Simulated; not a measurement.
# B3PPd: one candidate structure, part 3 of 3

Where does B3PPd go from the start given, cubic perovskite type (Pm-3m, No. 221)?

DFT PBE, scalar-relativistic, plane waves, PAW.

## Step 4: The relaxation

input.yaml reads:

```yaml
crystal:
  lattice:
    - [4.0955803601, 0.0, 0.0]
    - [0.0, 4.0955803601, 0.0]
    - [0.0, 0.0, 4.0955803601]
  atoms:
    - { symbol: B, position: [0.0, 0.5, 0.5] }
    - { symbol: B, position: [0.5, 0.0, 0.5] }
    - { symbol: B, position: [0.5, 0.5, 0.0] }
    - { symbol: P, position: [0.0, 0.0, 0.0] }
    - { symbol: Pd, position: [0.5, 0.5, 0.5] }
basis:
  ecutwfc: 420
kpoints:
  mp_grid: { grid: [10, 10, 10] }
hamiltonian:
  xc: pbe
scf:
  occupations: { method: gaussian, width: 0.1 }
output:
  forces: true
  stress: true
  eigenvalues: true
relax:
  adjacent_minimum: "off"
  f_tol: 0.01
  max_steps: 80
  cell: { stress_tol: 0.05 }
```

The run is started by

```sh
$ dft run input.yaml --threads 1 --pin off --max-ram 2560MiB --backend cpu --events-out ev --progress --plain --runs-dir out
```

Output, cut to the lines that bear on the results:

```text
Warning: RAYON_NUM_THREADS=1 ignored (pool sized by the plan → 1); use --threads N
[...]
Pseudopotentials: kind: paw
Pseudopotential: B, paw, valence charge 3, recommended cutoff 420 eV (normal), B.paw
Pseudopotential: P, paw, valence charge 5, recommended cutoff 420 eV (normal), P.paw
Pseudopotential: Pd, paw, valence charge 18, recommended cutoff 420 eV (normal), Pd.paw
Functional definition: PBE
[...]
Crystal: 5 atoms, lattice volume = 68.698 Å³
[...]
  cell:  # Å, volume = 68.5964 Å³
    - [4.093553307952384, -1.6049416203226965e-35, -8.024708101613482e-36]
    - [0.0, 4.093553307952384, 0.0]
    - [-8.024708101613482e-36, 0.0, 4.093553307952384]
  atoms:
    - { symbol: B, position: [3.0614968591325675e-39, 0.5, 0.5] }
    - { symbol: B, position: [0.5, -2.9084220161759057e-38, 0.5] }
    - { symbol: B, position: [0.5, 0.5, 1.1480613221746961e-38] }
    - { symbol: P, position: [7.959891833744606e-38, 1.6838232725228973e-38, -1.1480613221747026e-38] }
    - { symbol: Pd, position: [0.5, 0.5, 0.5] }
```

It took 13 s on 1 thread of Arm Neoverse V2, shared host; peak memory 0.37 GiB.

Step by step:

| step | E - E(step 1) (eV/cell) | largest force component (eV/Å) | pressure (GPa) | volume (Å³) |
| --- | --- | --- | --- | --- |
| 1 | 0.0000 | 0.0000 | -0.20 | 68.70 |
| 2 | -0.0001 | 0.0000 | -0.01 | 68.60 |
| 3 | -0.0001 | 0.0000 | -0.01 | 68.60 |

Step 1 is the start. Step 3 repeats the geometry before it on a plane-wave basis chosen anew for that cell, so its energy need not be comparable with the rows above.

|  | before | after | change |
| --- | --- | --- | --- |
| a (Å) | 4.096 | 4.094 | 0.0 % |
| b (Å) | 4.096 | 4.094 | 0.0 % |
| c (Å) | 4.096 | 4.094 | 0.0 % |
| volume (Å³/atom) | 13.74 | 13.72 | -0.1 % |
| shortest distance (Å) | 2.048 | 2.047 | 0.0 % |
| space group (0.01 Å) | Pm-3m | Pm-3m | same |

The run keeps the 48 symmetry operations of the start, so it could not have lowered the symmetry.

## Step 5: Results

This closing draws on all 3 parts. Changes of volume or cell count from the first structure of part 1.

Formation energies count from the elements, computed with the same settings in runs not shown here.

| quantity | value |
| --- | --- |
| cell | a = 4.094 Å, b = 4.094 Å, c = 4.094 Å, α = 90.00°, β = 90.00°, γ = 90.00° |
| space group | Pm-3m (No. 221) |
| volume | 13.72 Å³/atom |
| gap on the mesh | none (metal) |
| formation energy from the elements | +1.632 eV/atom |

What this shows: The space group stayed Pm-3m, and from the first guess the volume went from 9.65 to 13.72 Å³/atom. The formation energy of +1.63 eV/atom is positive, so the elements lie lower than this structure; another structure of the compound can lie lower.
